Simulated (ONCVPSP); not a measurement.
# Pseudopotential generation for Th: ONCV, PBE

Aim: build the potential from the settings below, then test how well it stands in for the atom: other configurations, scattering, ghost states and the plane-wave cutoff that it needs.

The numbers are computed with ONCVPSP 4.0.1.1 (patched build) (PBE, scalar-relativistic, spin-unpolarised reference atom).

### 1 The design

The settings as typed:

```
element                 : thorium (Th, Z = 90)
type                    : optimised norm-conserving Vanderbilt (ONCV)
frozen core             : [Xe] 4f14 5d10
valence charge          : 12
reference configuration : 6s2 6p6 6d2 7s2
partial waves           : 6s+7s: rc 2.70 bohr, ncon 3, nbas 7, qcut 3.7 1/bohr, 2 projectors; 6p: rc 3.15 bohr, ncon 4, nbas 7, qcut 5.5 1/bohr, 2 projectors, debl 3.2 Ha; 6d: rc 2.60 bohr, ncon 4, nbas 7, qcut 3.7 1/bohr, 1 projector; f scattering state at 0.27 Ha: rc 2.45 bohr, ncon 4, nbas 8, qcut 5 1/bohr, local
local potential         : the f channel
core correction         : Teter function, fcfact 3, rcfact 1.35
```

The nodes and maxima of the atom's own shells, from an earlier all-electron run, set the scale for the radii.

All-electron outer shells of the reference configuration (PBE, scalar-relativistic, ld1.x):

```
shell  level (eV)  outermost node (bohr)  outermost maximum (bohr)
   6s      -45.89                   0.81                      1.42
   6p      -23.33                   0.93                      1.67
   7s       -4.41                   1.82                      3.53
   5f       -3.80                   0.46                      1.15
   6d       -3.08                   1.13                      2.43
   7p       -1.25                   2.27                      4.89
```

### 2 Generating the potential

Th.dat reads:

```
# ATOM AND REFERENCE CONFIGURATION
# atsym  z   nc   nv     iexc    psfile
  Th 90.00   13    4        4      upf
#
#   n    l    f
    1    0    2.00
    2    0    2.00
    2    1    6.00
    3    0    2.00
    3    1    6.00
    3    2   10.00
    4    0    2.00
    4    1    6.00
    4    2   10.00
    4    3   14.00
    5    0    2.00
    5    1    6.00
    5    2   10.00
    6    0    2.00
    6    1    6.00
    6    2    2.00
    7    0    2.00
#
# PSEUDOPOTENTIAL AND OPTIMIZATION
# lmax
    3
#
#   l,   rc,      ep,       ncon, nbas, qcut
    0    2.70    0.00    3    7    3.70
    1    3.15    0.00    4    7    5.50
    2    2.60    0.00    4    7    3.70
    3    2.45    0.27    4    8    5.00
#
# LOCAL POTENTIAL
# lloc, lpopt,  rc(5),   dvloc0
    3    5    2.45    0.00
#
# VANDERBILT-KLEINMAN-BYLANDER PROJECTORs
# l, nproj, debl
    0    2    1.40
    1    2    3.20
    2    1    3.10
    3    0    0.90
#
# MODEL CORE CHARGE
# icmod, fcfact, rcfact
    3    3.00    1.35
#
# LOG DERIVATIVE ANALYSIS
# epsh1, epsh2, depsh
   -3.00    5.00    0.02
#
# OUTPUT GRID
# rlmax, drl
    6.00    0.01
#
# TEST CONFIGURATIONS
# ncnf
    4
# nvcnf
#   n    l    f
    4
    6    0    2.00
    6    1    6.00
    6    2    2.00
    7    0    1.00
#
    4
    6    0    2.00
    6    1    6.00
    6    2    2.00
    7    0    0.00
#
    4
    6    0    2.00
    6    1    6.00
    6    2    1.00
    7    0    0.00
#
    5
    6    0    2.00
    6    1    6.00
    6    2    2.00
    7    0    0.00
    7    1    1.00
#
```

Started as:

```
$ oncvpsp.x < Th.dat > Th.out
```

Output in Th.out (without the consistency checks and plot data):

```text
ONCVPSP  (Optimized Norm-Conservinng Vanderbilt PSeudopotential)
scalar-relativistic version 4.0.1.1, modified

#   n    l    f        energy (Ha)
    1    0    2.00    -4.0447726E+03
    2    0    2.00    -7.5002768E+02
    2    1    6.00    -6.2731186E+02
    3    0    2.00    -1.8798096E+02
    3    1    6.00    -1.5373640E+02
    3    2   10.00    -1.2311314E+02
    4    0    2.00    -4.7265239E+01
    4    1    6.00    -3.6074796E+01
    4    2   10.00    -2.4498755E+01
    4    3   14.00    -1.2105413E+01
    5    0    2.00    -1.0409848E+01
    5    1    6.00    -7.0031637E+00
    5    2   10.00    -3.3403573E+00
    6    0    2.00    -1.6863240E+00
    6    1    6.00    -8.5732192E-01
    6    2    2.00    -1.1335384E-01
    7    0    2.00    -1.6218863E-01

Reference configufation results
  iterations    23
  all-electron total energy (Ha)   -2.64476124D+04

Begin loop to  construct optimized pseudo wave functions
and semi-local pseudopoentials for all angular momenta

Calculating optimized projector #   1

 for l=   0

    Fraction of norm inside rc  0.979485
    Optimizing pswf for qcut=   3.70 a_B^-1,  ecut=   6.86 Ha
    Residual kinetic energy error=  2.00D-05 Ha

    Energy error per electron        Cutoff
         Ha          eV             Ha
         0.01000     0.27211        2.09
         0.00100     0.02721        2.96
         0.00010     0.00272        5.60
         0.00001     0.00027       14.14

Calculating optimized projector #   2

 for l=   0

    Fraction of norm inside rc  0.130669
    Optimizing pswf for qcut=   3.70 a_B^-1,  ecut=   6.86 Ha
    Residual kinetic energy error=  8.25D-05 Ha

    Energy error per electron        Cutoff
         Ha          eV             Ha
         0.01000     0.27211        1.91
         0.00100     0.02721        4.61
         0.00010     0.00272        7.03
         0.00001     0.00027       22.77

   Wellstate for l =  1  n =  9
     eigenvalue =   2.3427
     asymptotic potential =   2.8427
     half-point radius =  4.9612

Calculating optimized projector #   1

 for l=   1

    Fraction of norm inside rc  0.962877
    Optimizing pswf for qcut=   5.51 a_B^-1,  ecut=  15.16 Ha
    Residual kinetic energy error=  1.24D-08 Ha

    Energy error per electron        Cutoff
         Ha          eV             Ha
         0.01000     0.27211        3.29
         0.00100     0.02721        4.75
         0.00010     0.00272        9.04
         0.00001     0.00027       11.03

Calculating optimized projector #   2

 for l=   1

    Fraction of norm inside rc  0.197675
    Optimizing pswf for qcut=   5.51 a_B^-1,  ecut=  15.16 Ha
    Residual kinetic energy error=  2.19D-06 Ha

    Energy error per electron        Cutoff
         Ha          eV             Ha
         0.01000     0.27211        6.99
         0.00100     0.02721       11.02
         0.00010     0.00272       13.05
         0.00001     0.00027       14.30

Calculating optimized projector #   1

 for l=   2

    Fraction of norm inside rc  0.390036
    Optimizing pswf for qcut=   3.70 a_B^-1,  ecut=   6.83 Ha
    Residual kinetic energy error=  7.85D-05 Ha

    Energy error per electron        Cutoff
         Ha          eV             Ha
         0.01000     0.27211        3.14
         0.00100     0.02721        4.23
         0.00010     0.00272        5.96
         0.00001     0.00027       22.09

WARNING wellstate: localized bound state found for n= 5 l= 3
WARNING this state with energy -0.13981860
WARNING will be used for the first projector

Calculating optimized projector #   1

 for l=   3

    Fraction of norm inside rc  0.874813
    Optimizing pswf for qcut=   5.00 a_B^-1,  ecut=  12.49 Ha
    Residual kinetic energy error=  1.14D-02 Ha

    Energy error per electron        Cutoff
         Ha          eV             Ha
         0.01000     0.27211       13.08
         0.00100     0.02721       40.75
         0.00010     0.00272       48.40
         0.00001     0.00027       72.58

Construct Vanderbilt / Kleinmman-Bylander projectors

B matrix Hermiticity error, ll=   0
   1   2    1.4317E-04

  Orthonormal projector coefficients -7.1425E+00  3.9372E+00

B matrix Hermiticity error, ll=   1
   1   2    2.9216E-04

  Orthonormal projector coefficients -1.1747E+01  3.9401E+00

Model core correction analysis
  based on d2Exc/dn_idn_j

d2excae - all-electron derivatives

   -2.454047D-02   -1.958809D-02   -5.621193D-03   -1.621668D-03
   -1.958805D-02   -2.108833D-02   -1.048571D-02   -3.033175D-03
   -5.621084D-03   -1.048564D-02   -1.595622D-02   -1.420361D-02
   -1.621489D-03   -3.032568D-03   -1.420137D-02   -2.079704D-02

d2excps - pseudofunction derivatives with no core correction

   -4.189876D-02   -2.450989D-02   -6.451118D-03   -3.691659D-03
   -2.451109D-02   -2.364595D-02   -1.102167D-02   -3.577778D-03
   -6.451213D-03   -1.102158D-02   -1.605951D-02   -1.428818D-02
   -3.692682D-03   -3.577168D-03   -1.428597D-02   -2.103219D-02

rms 2nd derivative error    4.792653E-03

rmatch, rhocmatch    1.3581    2.7565

Teter function model core charge with specified parameters

d2excps - pseudofunction derivatives with core correction

   -2.684841D-02   -1.872420D-02   -5.756078D-03   -2.255942D-03
   -1.872413D-02   -2.046851D-02   -1.061252D-02   -3.171372D-03
   -5.755959D-03   -1.061244D-02   -1.603747D-02   -1.425571D-02
   -2.255819D-03   -3.170759D-03   -1.425347D-02   -2.086917D-02

rms 2nd derivative error    7.129203E-04

Pseudoatom total energy  -36.611284

Diagnostic tests using Vanderbilt-Kleinman-Bylander pseudopotentials
  1 or more projectors used as specified by nproj input data

   l    rcore       rmatch      e in        delta e   norm test  slope test

   0   2.7021365   2.7841793  -1.6863240   0.0000099   1.0000497   1.0000432
   0   2.7021365   2.7841793  -0.1621886   0.0000083   1.0000574   0.9999527

   1   3.1568561   3.2527051  -0.8573219   0.0000002   0.9999088   0.9999066
   1   3.1568561   3.2527051   2.3426781   0.0000082   1.0001628   1.0001628

   2   2.6068702   2.6860204  -0.1133538   0.0000006   1.0000018   1.0000062

   3   2.4554981   2.5300523  -0.1398186  -0.0000002   0.9999995   1.0000019

 Testing for bound ghosts
   n   l    E NL Schr. Eq   E Basis Diag.   E Cutoff

       0                       -4.207630     26.24  WARNING - GHOST(-)
   1   0       -1.686314       -1.685357     26.24
   2   0       -0.162180       -0.155081     26.24

       1                       -5.851894     22.58  WARNING - GHOST(-)
   2   1       -0.857322       -0.851990     22.58

   3   2       -0.113353       -0.107847     26.95

 Testing for highly-localized positive-energy ghosts
       l    <radius>/rc     E Basis Diag.   E Cutoff

       2        0.406339        3.127616     26.95  WARNING - GHOST(+)

Test configuration 0

   n   l     f        eae           eps        diff
   1   0  2.0000-4044.77262417
   2   0  2.0000 -750.02767803
   2   1  6.0000 -627.31186251
   3   0  2.0000 -187.98095649
   3   1  6.0000 -153.73640366
   3   2 10.0000 -123.11313546
   4   0  2.0000  -47.26523905
   4   1  6.0000  -36.07479556
   4   2 10.0000  -24.49875477
   4   3 14.0000  -12.10541337
   5   0  2.0000  -10.40984848
   5   1  6.0000   -7.00316370
   5   2 10.0000   -3.34035729
   6   0  2.0000   -1.68632397   -1.68631403    9.94D-06
   6   1  6.0000   -0.85732192   -0.85732171    2.13D-07
   6   2  2.0000   -0.11335384   -0.11335319    6.47D-07
   7   0  2.0000   -0.16218863   -0.16218031    8.32D-06

    Total energies and differences
      AE_ref= -2.64476124D+04  AE_tst= -2.64476124D+04  dif=  0.00D+00
      PS_ref= -3.66112838D+01  PS_tst= -3.66112838D+01  dif=  2.13D-14
      PSP excitation error= -2.13D-14

Test configuration 1

   n   l     f        eae           eps        diff
   1   0  2.0000-4044.99569928
   2   0  2.0000 -750.24990932
   2   1  6.0000 -627.53409367
   3   0  2.0000 -188.20326406
   3   1  6.0000 -153.95871245
   3   2 10.0000 -123.33538833
   4   0  2.0000  -47.48758029
   4   1  6.0000  -36.29712088
   4   2 10.0000  -24.72105351
   4   3 14.0000  -12.32771647
   5   0  2.0000  -10.63197385
   5   1  6.0000   -7.22516764
   5   2 10.0000   -3.56201572
   6   0  2.0000   -1.90733958   -1.91048111   -3.14D-03
   6   1  6.0000   -1.07788458   -1.07863650   -7.52D-04
   6   2  2.0000   -0.31794368   -0.31784571    9.80D-05
   7   0  1.0000   -0.34753966   -0.34792837   -3.89D-04

    Total energies and differences
      AE_ref= -2.64476124D+04  AE_tst= -2.64473593D+04  dif=  2.53D-01
      PS_ref= -3.66112838D+01  PS_tst= -3.63579629D+01  dif=  2.53D-01
      PSP excitation error= -2.49D-04

Test configuration 2

   n   l     f        eae           eps        diff
   1   0  2.0000-4045.25366656
   2   0  2.0000 -750.50681002
   2   1  6.0000 -627.79098846
   3   0  2.0000 -188.46018540
   3   1  6.0000 -154.21563114
   3   2 10.0000 -123.59225169
   4   0  2.0000  -47.74443584
   4   1  6.0000  -36.55393882
   4   2 10.0000  -24.97782733
   4   3 14.0000  -12.58449055
   5   0  2.0000  -10.88823896
   5   1  6.0000   -7.48116931
   5   2 10.0000   -3.81739621
   6   0  2.0000   -2.16075220   -2.16796925   -7.22D-03
   6   1  6.0000   -1.32890912   -1.33077677   -1.87D-03
   6   2  2.0000   -0.54738797   -0.54721745    1.71D-04

    Total energies and differences
      AE_ref= -2.64476124D+04  AE_tst= -2.64469116D+04  dif=  7.01D-01
      PS_ref= -3.66112838D+01  PS_tst= -3.59094067D+01  dif=  7.02D-01
      PSP excitation error= -1.09D-03

Test configuration 3

   n   l     f        eae           eps        diff
   1   0  2.0000-4045.61028006
   2   0  2.0000 -750.86517096
   2   1  6.0000 -628.14930895
   3   0  2.0000 -188.81771524
   3   1  6.0000 -154.57312420
   3   2 10.0000 -123.94999078
   4   0  2.0000  -48.10096876
   4   1  6.0000  -36.91035753
   4   2 10.0000  -25.33421126
   4   3 14.0000  -12.94081823
   5   0  2.0000  -11.24251011
   5   1  6.0000   -7.83476272
   5   2 10.0000   -4.17006466
   6   0  2.0000   -2.50558719   -2.51062123   -5.03D-03
   6   1  6.0000   -1.66203459   -1.66430477   -2.27D-03
   6   2  1.0000   -0.84059150   -0.84086946   -2.78D-04

    Total energies and differences
      AE_ref= -2.64476124D+04  AE_tst= -2.64462200D+04  dif=  1.39D+00
      PS_ref= -3.66112838D+01  PS_tst= -3.52176839D+01  dif=  1.39D+00
      PSP excitation error= -1.25D-03

Test configuration 4

   n   l     f        eae           eps        diff
   1   0  2.0000-4045.04351034
   2   0  2.0000 -750.29745201
   2   1  6.0000 -627.58159184
   3   0  2.0000 -188.25098990
   3   1  6.0000 -154.00643291
   3   2 10.0000 -123.38308698
   4   0  2.0000  -47.53536117
   4   1  6.0000  -36.34488577
   4   2 10.0000  -24.76880268
   4   3 14.0000  -12.37547352
   5   0  2.0000  -10.67959243
   5   1  6.0000   -7.27264573
   5   2 10.0000   -3.60921400
   6   0  2.0000   -1.95417336   -1.96446825   -1.03D-02
   6   1  6.0000   -1.12320880   -1.12958211   -6.37D-03
   6   2  2.0000   -0.35296013   -0.35699254   -4.03D-03
   7   1  1.0000   -0.22535128   -0.22025607    5.10D-03

    Total energies and differences
      AE_ref= -2.64476124D+04  AE_tst= -2.64472118D+04  dif=  4.01D-01
      PS_ref= -3.66112838D+01  PS_tst= -3.62021568D+01  dif=  4.09D-01
      PSP excitation error= -8.55D-03
```

Run time: 7.4 s. Hardware: 1 thread of Neoverse-N1, shared host.

The projector energies used in the f channel were -0.140 Ha; the program set a typed value aside.

Partial waves on a coarse radial grid (AE all-electron, PS pseudo):

```
r (bohr)    6s AE   6s PS    6d AE   6d PS
   0.158  -0.0702  0.1634  -0.0046  0.0008
   0.315   0.2566  0.3192   0.1652  0.0065
   0.473  -0.4190  0.4632  -0.0727  0.0216
   0.630  -0.4950  0.5878  -0.2582  0.0493
   0.788  -0.0834  0.6901  -0.2751  0.0913
   0.945   0.3975  0.7652  -0.1744  0.1459
   1.102   0.7480  0.8116  -0.0235  0.2104
   1.260   0.9329  0.8287   0.1345  0.2812
   1.418   0.9816  0.8175   0.2760  0.3538
   1.575   0.9408  0.7814   0.3912  0.4236
   1.732   0.8502  0.7250   0.4793  0.4874
   1.890   0.7370  0.6534   0.5426  0.5413
   2.047   0.6211  0.5735   0.5838  0.5813
   2.205   0.5117  0.4897   0.6076  0.6063
   2.362   0.4153  0.4080   0.6173  0.6170
   2.520   0.3323  0.3312   0.6164  0.6164
   2.678   0.2634  0.2633   0.6077  0.6077
   2.835   0.2074  0.2074   0.5934  0.5934
   2.992   0.1623  0.1623   0.5752  0.5752
   3.150   0.1262  0.1262   0.5541  0.5541
   3.308   0.0978  0.0977   0.5313  0.5313
   3.465   0.0756  0.0756   0.5075  0.5075
   3.622   0.0582  0.0582   0.4832  0.4832
   3.780   0.0447  0.0447   0.4586  0.4586
   3.938   0.0342  0.0342   0.4342  0.4342
   4.095   0.0262  0.0262   0.4102  0.4102
```

Densities times 4π (e/bohr³); a dash where the program caps the true core:

```
r (bohr)  pseudo valence  true core  model core
   0.158           2.502          –       8.077
   0.473           2.768          –       6.692
   0.788           3.071          –       4.562
   1.102           3.068      11.45       2.524
   1.418           2.591       1.96       1.094
   1.732           1.837     0.3194      0.3565
   2.047           1.127    0.05128     0.07776
   2.362          0.6398   0.008261    0.008619
   2.678          0.3649   0.001335   8.253e-05
   2.992           0.223  0.0002204   0.0001658
   3.308           0.146  3.647e-05   7.782e-05
   3.622          0.1005  6.118e-06   7.208e-07
   3.938         0.07049  1.008e-06   7.284e-06
```

### 3 The configuration tests of the same run

Energies count from the reference configuration 6s2 6p6 6d2 7s2; the error is all-electron less pseudo.

| valence configuration | charge | ΔE all-electron (eV) | error AE − PS (meV) |
| --- | --- | --- | --- |
| 6s2 6p6 6d2 7s1 | +1 | 6.886 | -6.8 |
| 6s2 6p6 6d2 7s0 | +2 | 19.069 | -30 |
| 6s2 6p6 6d1 7s0 | +3 | 37.888 | -34 |
| 6s2 6p6 6d2 7s0 7p1 | +1 | 10.900 | -233 |

### 4 Logarithmic derivatives

Taken from the files of the generation run. The phase is arctan(r·R′/R) of the radial function R, unwrapped, with energies in Ha. A pole is an energy at which the radial function vanishes at the test radius. The pseudo phase is shifted by a multiple of π to meet the all-electron one at the reference energy. Levels narrower than the energy grid can be missing from the poles. The last column is the largest difference on the grid between −0.5 and +0.5 Ha.

| channel | radius (bohr) | reference (Ha) | poles AE | poles PS | window around the reference with phases within 0.05 rad (Ha) | largest difference near zero (rad) |
| --- | --- | --- | --- | --- | --- | --- |
| s | 2.73 | -0.16 | -1.59, 2.06 | -1.59, 2.66 | -1.8 to 2.2 | 0.026 |
| p | 3.19 | -0.86 | -0.76, 1.80 | -0.76, 1.82 | -1.0 to -0.2 | 0.434 |
| d | 2.64 | -0.11 | 0.86 | 1.08, 3.12 | below 1.1 | 0.018 |
| f | 2.49 | -0.14 | 0.06, 3.24 | 0.10 | -0.2 to 0.1 | 0.232 |

Phases (rad) along the scan:

```
E (Ha)    p AE    p PS    d AE    d PS
 -2.98   1.410   1.412   1.377   1.379
 -2.54   1.391   1.393   1.351   1.357
 -2.10   1.361   1.365   1.317   1.325
 -1.66   1.308   1.315   1.264   1.276
 -1.22   1.137   1.153   1.165   1.182
 -0.78  -1.545  -1.543   0.909   0.937
 -0.34  -1.873  -1.845  -0.185  -0.167
  0.10  -2.394  -2.221  -1.224  -1.218
  0.54  -4.093  -3.864  -1.478  -1.457
  0.98  -4.520  -4.483  -1.598  -1.555
  1.42  -4.647  -4.637  -1.697  -1.614
  1.86  -4.721  -4.718  -1.835  -1.661
  2.30  -4.789  -4.788  -2.224  -1.707
  2.74  -4.889  -4.884  -3.779  -1.763
  3.18  -5.228  -5.127  -4.386  -4.893
  3.62  -7.249  -6.667  -4.541  -5.040
  4.06  -7.657  -7.533  -4.614  -5.225
  4.50  -7.755  -7.688  -4.659  -5.661
  4.94  -7.804  -7.752  -4.693  -6.599
```

### 5 Convergence and ghost test

From the same output: the cutoffs (Ha) at which the residual kinetic energy of the hardest occupied pseudo-wave falls to 1 and 0.1 mHa per electron are 4.8 Ha and 9.0 Ha.

The program's own ghost test: GHOST(-) flagged for s at -114.5 eV, p at -159.2 eV; GHOST(+) flagged for d at 85.1 eV.

Cutoff (Ha) at which the first wave of each channel reaches a given error (Ha per electron):

```
  error     s     p     d     f
1.0e-02   2.1   3.3   3.1  13.1
3.2e-03   2.5   3.9   3.7  26.0
1.0e-03   3.0   4.7   4.2  40.8
3.2e-04   4.7   7.8   5.0  44.5
1.0e-04   5.6   9.0   6.0  48.4
3.2e-05   6.9  10.2  14.0  58.2
1.0e-05  14.1  11.0  22.1  72.6
```

### 6 Outcome

| quantity | value |
| --- | --- |
| cutoffs for 1 and 0.1 mHa per electron, occupied waves | 4.8 Ha and 9.0 Ha |
| bound ghosts | s at -114.50 eV, p at -159.24 eV |
| GHOST(+) flags | d at 85 eV |
| largest test error (AE − PS) | -233 meV, for 6s2 6p6 6d2 7s0 7p1 |
| largest phase difference near zero energy, channels read | 0.434 rad |
| rms error of d²Exc/dn², without and with the model core | 4.79 and 0.71 mHa |
| projector energies reset by the program | f: -0.140 Ha |

**Reading.** It has a bound ghost (s, p), a state that the atom doesn't have, and that rules the file out. By total energies transferability is poor: the largest error is 233 meV on 10.9 eV, for 6s2 6p6 6d2 7s0 7p1. The potential is soft on the atom at that tolerance: the looser tolerance needs 4.8 Ha. That counts occupied waves only; other projectors can need more. Of the channels read, p scatters worst near zero energy, by up to 0.43 rad. The program also flags highly localised states, GHOST(+) (d). These are tests on the free atom; a crystal test is still owed.
